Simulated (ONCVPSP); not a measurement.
**Oxygen: generating and testing an ONCV potential**

Task: generate the file, and judge it by its errors in other configurations, its logarithmic derivatives, its ghosts and its cutoff.

The numbers are computed with ONCVPSP 4.0.1.1 (patched build) (PBE, scalar-relativistic, spin-unpolarised reference atom).

### 1 The atom and the settings

Typed settings, in words:

```json
{
  "element": "oxygen (O, Z = 8)",
  "type": "optimised norm-conserving Vanderbilt (ONCV)",
  "frozen core": "[He]",
  "valence charge": "6",
  "reference configuration": "2s2 2p4",
  "partial waves": "2s: rc 0.95 bohr, ncon 4, nbas 8, qcut 8.7 1/bohr, 2 projectors, debl 2.1 Ha; 2p: rc 1.60 bohr, ncon 4, nbas 8, qcut 9.3 1/bohr, 2 projectors, debl 3.4 Ha; d scattering state at 0.14 Ha: rc 1.25 bohr, ncon 3, nbas 6, qcut 7.1 1/bohr, 2 projectors, debl 3.9 Ha",
  "local potential": "polynomial inside 0.85 bohr (lpopt 5, dvloc0 0 Ha)",
  "core correction": "Teter function, fcfact 6, rcfact 1.25"
}
```

The outer shells as boxes (Hund's rule for the drawing; the calculation is spin-unpolarised):

```
[He] core
2s [↑↓]
2p [↑↓][↑ ][↑ ]
```

### 2 Generation

Contents of O.dat:

```
# ATOM AND REFERENCE CONFIGURATION
# atsym  z   nc   nv     iexc    psfile
  O 8.00    1    2        4      upf
#
#   n    l    f
    1    0    2.00
    2    0    2.00
    2    1    4.00
#
# PSEUDOPOTENTIAL AND OPTIMIZATION
# lmax
    2
#
#   l,   rc,      ep,       ncon, nbas, qcut
    0    0.95    0.00    4    8    8.70
    1    1.60    0.00    4    8    9.30
    2    1.25    0.14    3    6    7.10
#
# LOCAL POTENTIAL
# lloc, lpopt,  rc(5),   dvloc0
    4    5    0.85    0.00
#
# VANDERBILT-KLEINMAN-BYLANDER PROJECTORs
# l, nproj, debl
    0    2    2.10
    1    2    3.40
    2    2    3.90
#
# MODEL CORE CHARGE
# icmod, fcfact, rcfact
    3    6.00    1.25
#
# LOG DERIVATIVE ANALYSIS
# epsh1, epsh2, depsh
   -2.00    5.00    0.02
#
# OUTPUT GRID
# rlmax, drl
    6.00    0.01
#
# TEST CONFIGURATIONS
# ncnf
    4
# nvcnf
#   n    l    f
    2
    2    0    2.00
    2    1    3.00
#
    2
    2    0    2.00
    2    1    2.00
#
    2
    2    0    2.00
    2    1    1.00
#
    2
    2    0    1.00
    2    1    5.00
#
```

Run with:

```console
$ oncvpsp.x < O.dat > O.out
```

What the program wrote to O.out (without the consistency checks and plot data):

```text
ONCVPSP  (Optimized Norm-Conservinng Vanderbilt PSeudopotential)
scalar-relativistic version 4.0.1.1, modified

#   n    l    f        energy (Ha)
    1    0    2.00    -1.8914769E+01
    2    0    2.00    -8.8057190E-01
    2    1    4.00    -3.3186936E-01

Reference configufation results
  iterations    20
  all-electron total energy (Ha)   -7.50018258D+01

Begin loop to  construct optimized pseudo wave functions
and semi-local pseudopoentials for all angular momenta

   Wellstate for l =  0  n =  3
     eigenvalue =   1.2194
     asymptotic potential =   1.7194
     half-point radius =  2.2735

Calculating optimized projector #   1

 for l=   0

    Fraction of norm inside rc  0.411930
    Optimizing pswf for qcut=   8.68 a_B^-1,  ecut=  37.70 Ha
    Residual kinetic energy error=  3.76D-04 Ha

    Energy error per electron        Cutoff
         Ha          eV             Ha
         0.01000     0.27211       23.15
         0.00100     0.02721       33.45
         0.00010     0.00272       98.27
         0.00001     0.00027      191.03

Calculating optimized projector #   2

 for l=   0

    Fraction of norm inside rc  0.116500
    Optimizing pswf for qcut=   8.68 a_B^-1,  ecut=  37.70 Ha
    Residual kinetic energy error=  2.55D-04 Ha

    Energy error per electron        Cutoff
         Ha          eV             Ha
         0.01000     0.27211       20.96
         0.00100     0.02721       32.44
         0.00010     0.00272       44.09
         0.00001     0.00027      118.83

   Wellstate for l =  1  n =  4
     eigenvalue =   3.0681
     asymptotic potential =   3.5681
     half-point radius =  2.7962

Calculating optimized projector #   1

 for l=   1

    Fraction of norm inside rc  0.748504
    Optimizing pswf for qcut=   9.30 a_B^-1,  ecut=  43.21 Ha
    Residual kinetic energy error=  1.75D-07 Ha

    Energy error per electron        Cutoff
         Ha          eV             Ha
         0.01000     0.27211       21.55
         0.00100     0.02721       28.04
         0.00010     0.00272       33.09
         0.00001     0.00027       37.30

Calculating optimized projector #   2

 for l=   1

    Fraction of norm inside rc  0.199916
    Optimizing pswf for qcut=   9.30 a_B^-1,  ecut=  43.21 Ha
    Residual kinetic energy error=  6.80D-06 Ha

    Energy error per electron        Cutoff
         Ha          eV             Ha
         0.01000     0.27211       25.37
         0.00100     0.02721       32.24
         0.00010     0.00272       37.72
         0.00001     0.00027       42.95

   Wellstate for l =  2  n =  3
     eigenvalue =   0.1400
     asymptotic potential =   0.6400
     half-point radius = 15.0653

   Wellstate for l =  2  n =  5
     eigenvalue =   4.0400
     asymptotic potential =   4.5400
     half-point radius =  3.1623

Calculating optimized projector #   1

 for l=   2

    Fraction of norm inside rc  0.000270
    Optimizing pswf for qcut=   7.10 a_B^-1,  ecut=  25.18 Ha
    Residual kinetic energy error=  1.31D-07 Ha

    Energy error per electron        Cutoff
         Ha          eV             Ha
         0.01000     0.27211        0.34
         0.00100     0.02721        0.96
         0.00010     0.00272        4.16
         0.00001     0.00027       11.02

Calculating optimized projector #   2

 for l=   2

    Fraction of norm inside rc  0.120350
    Optimizing pswf for qcut=   7.10 a_B^-1,  ecut=  25.18 Ha
    Residual kinetic energy error=  1.04D-03 Ha

    Energy error per electron        Cutoff
         Ha          eV             Ha
         0.01000     0.27211       17.00
         0.00100     0.02721       25.29
         0.00010     0.00272       45.91
         0.00001     0.00027       93.24

Construct Vanderbilt / Kleinmman-Bylander projectors

B matrix Hermiticity error, ll=   0
   1   2    1.4408E-04

  Orthonormal projector coefficients  1.1830E+01  2.0339E+00

B matrix Hermiticity error, ll=   1
   1   2   -1.2035E-04

  Orthonormal projector coefficients -2.4761E+00 -9.4167E-01

B matrix Hermiticity error, ll=   2
   1   2   -3.9760E-06

  Orthonormal projector coefficients -2.9739E+00 -1.6605E+00

Model core correction analysis
  based on d2Exc/dn_idn_j

d2excae - all-electron derivatives

   -5.340139D-02   -4.550065D-02
   -4.550282D-02   -4.343596D-02

d2excps - pseudofunction derivatives with no core correction

   -5.181284D-02   -4.742056D-02
   -4.742173D-02   -4.483098D-02

rms 2nd derivative error    1.720305E-03

rmatch, rhocmatch    0.3897    9.7017

Teter function model core charge with specified parameters

d2excps - pseudofunction derivatives with core correction

   -5.133142D-02   -4.748447D-02
   -4.748541D-02   -4.515299D-02

rms 2nd derivative error    1.942880E-03

Pseudoatom total energy  -15.667337

Diagnostic tests using Vanderbilt-Kleinman-Bylander pseudopotentials
  1 or more projectors used as specified by nproj input data

   l    rcore       rmatch      e in        delta e   norm test  slope test

   0   0.9502639   0.9791160  -0.8805719  -0.0000167   1.0000510   1.0001013
   0   0.9502639   0.9791160   1.2194281   0.0000069   1.0001857   1.0001857

   1   1.6086685   1.6575111  -0.3318694  -0.0000020   1.0000252   1.0000332
   1   1.6086685   1.6575111   3.0681306   0.0000438   1.0000650   1.0000650

   2   1.2512710   1.2892623   0.1400000  -0.0000707   1.0000432   1.0000432
   2   1.2512710   1.2892623   4.0400000   0.0000159   1.0001787   1.0001787

 Testing for bound ghosts
   n   l    E NL Schr. Eq   E Basis Diag.   E Cutoff

   1   0       -0.880589       -0.852614    288.91

   2   1       -0.331871       -0.329665    116.82

 Testing for highly-localized positive-energy ghosts
       l    <radius>/rc     E Basis Diag.   E Cutoff

Test configuration 0

   n   l     f        eae           eps        diff
   1   0  2.0000  -18.91476935
   2   0  2.0000   -0.88057190   -0.88058861   -1.67D-05
   2   1  4.0000   -0.33186936   -0.33187132   -1.97D-06

    Total energies and differences
      AE_ref= -7.50018258D+01  AE_tst= -7.50018258D+01  dif=  0.00D+00
      PS_ref= -1.56673368D+01  PS_tst= -1.56673368D+01  dif= -1.07D-14
      PSP excitation error=  1.07D-14

Test configuration 1

   n   l     f        eae           eps        diff
   1   0  2.0000  -19.60819054
   2   0  2.0000   -1.45761465   -1.45746929    1.45D-04
   2   1  3.0000   -0.89851879   -0.89528213    3.24D-03

    Total energies and differences
      AE_ref= -7.50018258D+01  AE_tst= -7.43980121D+01  dif=  6.04D-01
      PS_ref= -1.56673368D+01  PS_tst= -1.50646466D+01  dif=  6.03D-01
      PSP excitation error=  1.12D-03

Test configuration 2

   n   l     f        eae           eps        diff
   1   0  2.0000  -20.49678569
   2   0  2.0000   -2.14418580   -2.14002943    4.16D-03
   2   1  2.0000   -1.58911092   -1.57412046    1.50D-02

    Total energies and differences
      AE_ref= -7.50018258D+01  AE_tst= -7.31637494D+01  dif=  1.84D+00
      PS_ref= -1.56673368D+01  PS_tst= -1.38384813D+01  dif=  1.83D+00
      PSP excitation error=  9.22D-03

Test configuration 3

   n   l     f        eae           eps        diff
   1   0  2.0000  -21.56493167
   2   0  2.0000   -2.92121457   -2.90488627    1.63D-02
   2   1  1.0000   -2.38713604   -2.34491250    4.22D-02

    Total energies and differences
      AE_ref= -7.50018258D+01  AE_tst= -7.11841145D+01  dif=  3.82D+00
      PS_ref= -1.56673368D+01  PS_tst= -1.18857614D+01  dif=  3.78D+00
      PSP excitation error=  3.61D-02

Test configuration 4

   n   l     f        eae           eps        diff
   1   0  2.0000  -18.94122740
   2   0  1.0000   -0.89742521   -0.89815459   -7.29D-04
   2   1  5.0000   -0.34733384   -0.34863665   -1.30D-03

    Total energies and differences
      AE_ref= -7.50018258D+01  AE_tst= -7.44524220D+01  dif=  5.49D-01
      PS_ref= -1.56673368D+01  PS_tst= -1.51182033D+01  dif=  5.49D-01
      PSP excitation error=  2.70D-04
```

Run time: 2.5 s. Hardware: 1 thread of Neoverse-V2, shared host.

Partial waves on a coarse radial grid (AE all-electron, PS pseudo):

```tsv
r (bohr)	2p AE	2p PS
0.080	0.0713	0.0271
0.160	0.2133	0.1044
0.240	0.3661	0.2209
0.320	0.5038	0.3608
0.400	0.6172	0.5065
0.480	0.7054	0.6414
0.560	0.7697	0.7529
0.640	0.8124	0.8337
0.720	0.8366	0.8820
0.800	0.8458	0.9008
0.880	0.8430	0.8959
0.960	0.8311	0.8746
1.040	0.8124	0.8436
1.120	0.7886	0.8082
1.200	0.7614	0.7720
1.280	0.7319	0.7366
1.360	0.7010	0.7026
1.440	0.6694	0.6697
1.520	0.6377	0.6377
1.600	0.6062	0.6061
1.680	0.5752	0.5752
1.760	0.5451	0.5451
1.840	0.5159	0.5159
1.920	0.4878	0.4877
2.000	0.4608	0.4607
2.080	0.4349	0.4349
```

Densities times 4π (e/bohr³); a dash where the program caps the true core:

```tsv
r (bohr)	pseudo valence	true core	model core
0.080	2.435	–	53.44
0.240	5.823	–	26.51
0.400	9.564	8.376	5.832
0.560	10.73	0.8278	0.3844
0.720	9.204	0.08592	0.0001978
0.880	6.54	0.0092	0.0005352
1.040	4.218	0.001012	4.799e-05
1.200	2.655	0.0001138	1.098e-06
1.360	1.68	1.301e-05	4.232e-06
1.520	1.074	1.522e-06	0
1.680	0.6908	2e-07	0
1.840	0.4472	0	0
2.000	0.2916	0	0
```

### 3 The configuration tests of the same run

The tests as a table, with energies relative to 2s2 2p4.

| valence configuration | charge | ΔE all-electron (eV) | error AE − PS (meV) |
| --- | --- | --- | --- |
| 2s2 2p3 | +1 | 16.431 | +30 |
| 2s2 2p2 | +2 | 50.017 | +251 |
| 2s2 2p1 | +3 | 103.884 | +982 |
| 2s1 2p5 | 0 | 14.950 | +7.3 |

### 4 Scattering by logarithmic derivatives

Taken from the files of the generation run. The phase is arctan(r·R′/R) of the radial function R, unwrapped, with energies in Ha. A pole is an energy at which the radial function vanishes at the test radius. The pseudo phase is shifted by a multiple of π to meet the all-electron one at the reference energy. Levels narrower than the energy grid can be missing from the poles. The last column is the largest difference on the grid between −0.5 and +0.5 Ha.

| channel | radius (bohr) | reference (Ha) | poles AE | poles PS | window around the reference with phases within 0.05 rad (Ha) | largest difference near zero (rad) |
| --- | --- | --- | --- | --- | --- | --- |
| s | 0.96 | -0.88 | 4.29 | 4.29 | the whole range | 0.000 |
| p | 1.63 | -0.33 | 0.27 | 0.27 | the whole range | 0.000 |
| d | 1.27 | 0.14 | none | none | the whole range | 0.000 |

Phases (rad) along the scan:

```tsv
E (Ha)	p AE	p PS	s AE	s PS
-1.98	1.060	1.060	-0.376	-0.376
-1.62	0.940	0.940	-0.575	-0.574
-1.26	0.707	0.707	-0.746	-0.746
-0.90	0.157	0.157	-0.887	-0.887
-0.54	-0.760	-0.760	-1.003	-1.003
-0.18	-1.288	-1.288	-1.097	-1.097
0.18	-1.530	-1.530	-1.174	-1.174
0.54	-1.683	-1.682	-1.238	-1.238
0.90	-1.815	-1.815	-1.292	-1.292
1.26	-1.968	-1.968	-1.338	-1.338
1.62	-2.197	-2.196	-1.378	-1.378
1.98	-2.611	-2.610	-1.413	-1.413
2.34	-3.288	-3.287	-1.444	-1.444
2.70	-3.868	-3.868	-1.471	-1.471
3.06	-4.177	-4.177	-1.497	-1.497
3.42	-4.343	-4.343	-1.520	-1.520
3.78	-4.446	-4.446	-1.542	-1.542
4.14	-4.515	-4.515	-1.562	-1.562
4.50	-4.567	-4.566	-1.582	-1.582
4.86	-4.607	-4.606	-1.601	-1.601
```

### 5 Plane-wave cutoff and ghosts

Read off the output, the cutoffs (Ha) at which the residual kinetic energy of the hardest occupied pseudo-wave falls to 1 and 0.1 mHa per electron: 33 Ha and 98 Ha.

The program's own ghost test: no bound ghost flagged; no localised positive-energy state flagged.

Cutoff (Ha) at which the first wave of each channel reaches a given error (Ha per electron):

```tsv
error	s	p	d
1.0e-02	23.1	21.6	0.3
3.2e-03	28.4	24.9	0.5
1.0e-03	33.5	28.0	1.0
3.2e-04	39.2	30.7	2.1
1.0e-04	98.3	33.1	4.2
3.2e-05	170.7	35.3	7.1
1.0e-05	191.0	37.3	11.0
```

### 6 Results

```
                                                quantity                  value
  cutoffs for 1 and 0.1 mHa per electron, occupied waves        33 Ha and 98 Ha
                                            bound ghosts             none found
                                          GHOST(+) flags     none at low energy
                            largest test error (AE − PS)  +982 meV, for 2s2 2p1
largest phase difference near zero energy, channels read              0.000 rad
 rms error of d²Exc/dn², without and with the model core      1.72 and 1.94 mHa
```

In words: By total energies transferability is poor: the largest error is 982 meV on 103.9 eV, for 2s2 2p1. That test lies far up in energy; among those under 40 eV, nearer to bonding, the largest error is 30 meV. The potential is of middling hardness: the looser tolerance needs 33 Ha. The tighter tolerance needs 98 Ha, and converged work needs a cutoff nearer that. At the looser tolerance the 2s wave is the slowest; 2p needs 28 Ha. The program's ghost test flags no bound state. Near zero energy the phases of the channels with partial waves agree within 0.001 rad. These are tests on the free atom; a crystal test is still owed.
